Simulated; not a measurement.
**TlBi: LDA, GGA and meta-GGA on one cell**

Aim: hold the geometry of TlBi and change the functional (LDA, PBEsol, r²SCAN), with LAPW and PAW, to see how pressure and electronic structure move. Some runs scale the volume too.

Program: an electronic-structure code. Level of theory: DFT, scalar-relativistic, functionals as named in each step. These are calculated values, not measurements.

1 further run of the same task is left out (set aside as unsound or not needed).

## (1) The structure to begin with

The structure is cubic, space group Fm-3m (No. 225). The conventional cell has a = 6.446 Å, b = 6.446 Å, c = 6.446 Å, α = 90.00°, β = 90.00°, γ = 90.00°. Tl (site symmetry m-3m) has 6 Bi at 3.22 Å as nearest neighbours. Bi (site symmetry m-3m) is surrounded by 6 Tl at 3.22 Å.

Coordinates:

```cif
data_structure
_symmetry_space_group_name_H-M 'Fm-3m'
_symmetry_Int_Tables_number 225
_cell_length_a 6.4461
_cell_length_b 6.4461
_cell_length_c 6.4461
_cell_angle_alpha 90.000
_cell_angle_beta 90.000
_cell_angle_gamma 90.000
_cell_volume 267.84
loop_
_atom_site_label
_atom_site_type_symbol
_atom_site_symmetry_multiplicity
_atom_site_Wyckoff_symbol
_atom_site_fract_x
_atom_site_fract_y
_atom_site_fract_z
_atom_site_occupancy
Tl1 Tl 4 a 0.00000 0.00000 0.00000 1
Bi1 Bi 4 b 0.50000 0.00000 0.00000 1
```

The file gives the conventional cell by its symmetry; the runs use the cell typed in the input.

Atoms are numbered in the order of the input: Tl1, Bi2.

## (2) LDA, LAPW

The input, input.yaml:

```yaml
crystal:
  lattice:
    - [0.0, 3.2230284881, 3.2230284881]
    - [3.2230284881, 0.0, 3.2230284881]
    - [3.2230284881, 3.2230284881, 0.0]
  atoms:
    - { symbol: Tl, position: [0.0, 0.0, 0.0] }
    - { symbol: Bi, position: [0.5, 0.5, 0.5] }
kpoints:
  mp_grid: { grid: [9, 9, 9] }
  band_path:
    path:
      - [0.0, 0.0, 0.0]
      - [0.5, 0.0, 0.5]
      - [0.625, 0.25, 0.625]
      - [0.375, 0.375, 0.75]
      - [0.0, 0.0, 0.0]
      - [0.5, 0.5, 0.5]
      - [0.5, 0.25, 0.75]
      - [0.5, 0.0, 0.5]
    npoints: 5
scf:
  occupations: { method: fermi_dirac, width: 0.05 }
hamiltonian:
  xc: lda
  pseudopotentials: { kind: all_electron, lapw: { basis_error: 0.0005 } }
output:
  forces: true
  stress: true
  eigenvalues: true
```

Run with:

```bash
> dft run input.yaml --threads 1 --pin off --max-ram 2048MiB --backend cpu --events-out ev --progress --plain --runs-dir out
```

The program printed (excerpt; [...] marks lines left out):

```text
LAPW: plane waves up to 7.336 Å⁻¹, error target 5.0e-4 eV per atom; small_component_spin mean_spin; Tl in spheres of 1.616 Å, 35 of its electrons in bands, Dirac shells []; Bi in spheres of 1.607 Å, 37 of its electrons in bands, Dirac shells []
[...]
Pseudopotentials: kind: all_electron
Pseudopotential: Tl, LAPW, valence charge 35, Koelling and Harmon's equation, gaussian nucleus
Pseudopotential: Bi, LAPW, valence charge 37, Koelling and Harmon's equation, gaussian nucleus
Functional definition: SPW92
[...]
Crystal: 2 atoms, lattice volume = 66.961 Å³
Basis set: ecut = 205.02230044080096 eV, 459 PW (Γ), exchange–correlation at level 2
Bands: 44, of which v1, the nominal top of the filled ones, is band 36 counted from 1 (35 counted from 0)
Symmetry: 48 space group operations
Space group: Fm-3m (ITA 225), of the structure as read, at distance tolerance 4.1e-5 Å
k-points: 35 of 729
[...]
SCF iter   1: F=—  HF=-1135874.069287 eV  |F-HF|=—  |Δ(HF+E_count)|=         —  Δρ=6.00e-3  dr2=1.54e-2  ethr=2.13e-5  ⟨swp⟩=3.1  Hψ=9887  notcnv=0
[...]
SCF iter   7: F=-1135874.027745 eV  HF=-1135874.027745 eV  |F-HF|=2.10e-9  |Δ(HF+E_count)|=   5.61e-7  Δρ=4.72e-6  dr2=2.01e-8  ethr=2.51e-10  ⟨swp⟩=2.0  Hψ=4522  notcnv=0
[...]
NSCF: frozen V_eff on 36 k-points
SCF converged after 7 iterations
Free energy (F): -1135874.027745 eV
[...]
E sigma→0 (E₀):  -1135874.022527 eV
Entropy (-TS):   -0.010436 eV (-5.218 meV/atom)
Fermi energy:    12.876886 eV
[...]
--- Forces (eV/Å), atoms counted from 1 ---
  atom   1  Tl     0.00000000     0.00000000    -0.00000000
  atom   2  Bi     0.00000000    -0.00000000     0.00000000
[...]
--- Stress (GPa, compression-positive) ---
       -3.924791      -0.000000       0.000000
       -0.000000      -3.924791      -0.000000
        0.000000      -0.000000      -3.924791
  P = ⅓ Tr σ = -3.9248 GPa (-39.248 kbar)
--- Band table (eV; the first three rows and the last of 35) ---
[...]
```

Run time: 41 s. Hardware: 1 thread of Arm Neoverse N1, shared host; peak memory 0.38 GiB.

Result: pressure -3.92 GPa; no gap.

## (3) LDA, PAW

Changes to input.yaml since step 2:

```diff
@@ -25,3 +25,3 @@
   xc: lda
-  pseudopotentials: { kind: all_electron, lapw: { basis_error: 0.0005 } }
+  pseudopotentials: { kind: paw }
 output:
@@ -30 +30,2 @@
   eigenvalues: true
+  efg: { contact_densities: true }
```

Run with:

```bash
> dft run input.yaml --threads 1 --pin off --max-ram 2048MiB --backend cpu --events-out ev --progress --plain --runs-dir out
```

The program printed (excerpt; [...] marks lines left out):

```text
Tl, Bi: output.efg is read without spin–orbit coupling, which moves field gradients at and beside such atoms by some per cent and up to a factor of two; PAW files take it under magnetization.noncollinear and magnetization.spin_orbit
[...]
Pseudopotentials: kind: paw
Pseudopotential: Tl, paw, valence charge 13, recommended cutoff 420 eV (normal)
Pseudopotential: Bi, paw, valence charge 15, recommended cutoff 420 eV (normal)
[... 1 set-up line as earlier in the session ...]
[...]
Crystal: 2 atoms, lattice volume = 66.961 Å³
Basis set: ecut = 420 eV, 1363 PW (Γ)
Bands: 18, of which v1, the nominal top of the filled ones, is band 14 counted from 1 (13 counted from 0)
[... 2 set-up lines as earlier in the session ...]
k-points: 35 of 729
[...]
  atom   1  Tl    -0.00000000     0.00000000    -0.00000000
  atom   2  Bi     0.00000000     0.00000000     0.00000000
[...]
--- Stress (GPa, compression-positive) ---
       -3.936518       0.000000       0.000000
       -0.000000      -3.936518       0.000000
        0.000000       0.000000      -3.936518
  P = ⅓ Tr σ = -3.9365 GPa (-39.365 kbar)
--- PAW observables at the nuclei: V_zz in 10²¹ V/m², potentials from the cell's mean, atoms counted from 1 ---
  atom   1  Tl V_zz =    -0.000000   η = 0.0000   by run symmetry: forbidden
            electrostatic potential = -17133.334587 V   contact ρ = 15225154.753461 e/Å³
  atom   2  Bi V_zz =    +0.000000   η = 0.0000   by run symmetry: forbidden
            electrostatic potential = -17830.676437 V   contact ρ = 17837492.108830 e/Å³
--- Band table (eV; the first three rows and the last of 35) ---
  k-point 0: bands = ["-13.7183", "-13.7183", "-13.6989", "-13.6989", "-13.6989", "-3.0389", "-2.4030", "-2.4030", "-2.3743", "-2.3743", "-2.3743", "5.1804", "8.7881", "8.7881", "8.7881", "14.2980", "14.2980", "14.2980"]
[...]
```

It took 9.6 s on 1 thread of Arm Neoverse N1, shared host; peak memory 0.41 GiB.

In short: pressure -3.94 GPa; no gap.

## (4) LDA, LAPW, volume × 1.04

The input, input.yaml:

```yaml
crystal:
  lattice:
    - [0.0, 3.2654416215, 3.2654416215]
    - [3.2654416215, 0.0, 3.2654416215]
    - [3.2654416215, 3.2654416215, 0.0]
  atoms:
    - { symbol: Tl, position: [0.0, 0.0, 0.0] }
    - { symbol: Bi, position: [0.5, 0.5, 0.5] }
kpoints:
  mp_grid: { grid: [9, 9, 9] }
scf:
  occupations: { method: fermi_dirac, width: 0.05 }
hamiltonian:
  xc: lda
  pseudopotentials: { kind: all_electron, lapw: { basis_error: 0.0005 } }
output:
  forces: true
  stress: true
  eigenvalues: true
```

Run with:

```bash
> dft run input.yaml --threads 1 --pin off --max-ram 2048MiB --backend cpu --events-out ev --progress --plain --runs-dir out
```

The program printed (excerpt; [...] marks lines left out):

```text
LAPW: plane waves up to 7.218 Å⁻¹, error target 5.0e-4 eV per atom; small_component_spin mean_spin; Tl in spheres of 1.638 Å, 35 of its electrons in bands, Dirac shells []; Bi in spheres of 1.627 Å, 37 of its electrons in bands, Dirac shells []
[...]
[... 4 set-up lines as earlier in the session ...]
[...]
Crystal: 2 atoms, lattice volume = 69.640 Å³
Basis set: ecut = 198.47557724318537 eV, 459 PW (Γ), exchange–correlation at level 2
Bands: 44, of which v1, the nominal top of the filled ones, is band 36 counted from 1 (35 counted from 0)
[... 2 set-up lines as earlier in the session ...]
k-points: 35 of 729
[...]
SCF iter   1: F=—  HF=-1135873.992039 eV  |F-HF|=—  |Δ(HF+E_count)|=         —  Δρ=5.61e-3  dr2=1.39e-2  ethr=1.92e-5  ⟨swp⟩=3.2  Hψ=9893  notcnv=0
[...]
SCF iter   7: F=-1135873.953490 eV  HF=-1135873.953490 eV  |F-HF|=2.56e-9  |Δ(HF+E_count)|=   6.46e-7  Δρ=4.80e-6  dr2=2.22e-8  ethr=3.06e-10  ⟨swp⟩=2.0  Hψ=4525  notcnv=0
[...]
SCF converged after 7 iterations
Free energy (F): -1135873.953490 eV
[...]
E sigma→0 (E₀):  -1135873.948126 eV
Entropy (-TS):   -0.010728 eV (-5.364 meV/atom)
Fermi energy:    12.182375 eV
[...]
--- Forces (eV/Å), atoms counted from 1 ---
  atom   1  Tl     0.00000000    -0.00000000    -0.00000000
  atom   2  Bi     0.00000000    -0.00000000    -0.00000000
[...]
--- Stress (GPa, compression-positive) ---
       -4.910285      -0.000000      -0.000000
       -0.000000      -4.910285      -0.000000
       -0.000000      -0.000000      -4.910285
  P = ⅓ Tr σ = -4.9103 GPa (-49.103 kbar)
--- Band table (eV; the first three rows and the last of 35) ---
[...]
```

Wall time 29 s (1 thread of Arm Neoverse N1, shared host); peak memory 0.37 GiB.

Result: pressure -4.91 GPa; no gap.

## (5) LDA, PAW, volume × 1.04

Changes to input.yaml since step 4:

```diff
@@ -14,3 +14,3 @@
   xc: lda
-  pseudopotentials: { kind: all_electron, lapw: { basis_error: 0.0005 } }
+  pseudopotentials: { kind: paw }
 output:
@@ -19 +19,2 @@
   eigenvalues: true
+  efg: { contact_densities: true }
```

Run with:

```bash
> dft run input.yaml --threads 1 --pin off --max-ram 2048MiB --backend cpu --events-out ev --progress --plain --runs-dir out
```

The program printed (excerpt; [...] marks lines left out):

```text
Tl, Bi: output.efg is read without spin–orbit coupling, which moves field gradients at and beside such atoms by some per cent and up to a factor of two; PAW files take it under magnetization.noncollinear and magnetization.spin_orbit
[...]
[... 4 set-up lines as earlier in the session ...]
[...]
Crystal: 2 atoms, lattice volume = 69.640 Å³
Basis set: ecut = 420 eV, 1363 PW (Γ)
Bands: 18, of which v1, the nominal top of the filled ones, is band 14 counted from 1 (13 counted from 0)
[... 2 set-up lines as earlier in the session ...]
k-points: 35 of 729
[...]
  atom   1  Tl    -0.00000000    -0.00000000    -0.00000000
  atom   2  Bi     0.00000000    -0.00000000     0.00000000
[...]
--- Stress (GPa, compression-positive) ---
       -4.919498       0.000000       0.000000
       -0.000000      -4.919498       0.000000
       -0.000000      -0.000000      -4.919498
  P = ⅓ Tr σ = -4.9195 GPa (-49.195 kbar)
--- PAW observables at the nuclei: V_zz in 10²¹ V/m², potentials from the cell's mean, atoms counted from 1 ---
  atom   1  Tl V_zz =    -0.000000   η = 0.0000   by run symmetry: forbidden
            electrostatic potential = -17132.676344 V   contact ρ = 15225165.886986 e/Å³
  atom   2  Bi V_zz =    +0.000000   η = 0.0000   by run symmetry: forbidden
            electrostatic potential = -17829.983662 V   contact ρ = 17837495.142252 e/Å³
--- Band table (eV; the first three rows and the last of 35) ---
  k-point 0: bands = ["-14.2291", "-14.2291", "-14.2126", "-14.2126", "-14.2126", "-3.3738", "-2.8816", "-2.8816", "-2.8533", "-2.8533", "-2.8533", "4.4799", "8.2619", "8.2619", "8.2619", "13.6420", "13.6420", "13.6420"]
[...]
```

It took 7.8 s on 1 thread of Arm Neoverse N1, shared host; peak memory 0.4 GiB.

This run gives: pressure -4.92 GPa; no gap.

(Continued in part 2 of 2.)
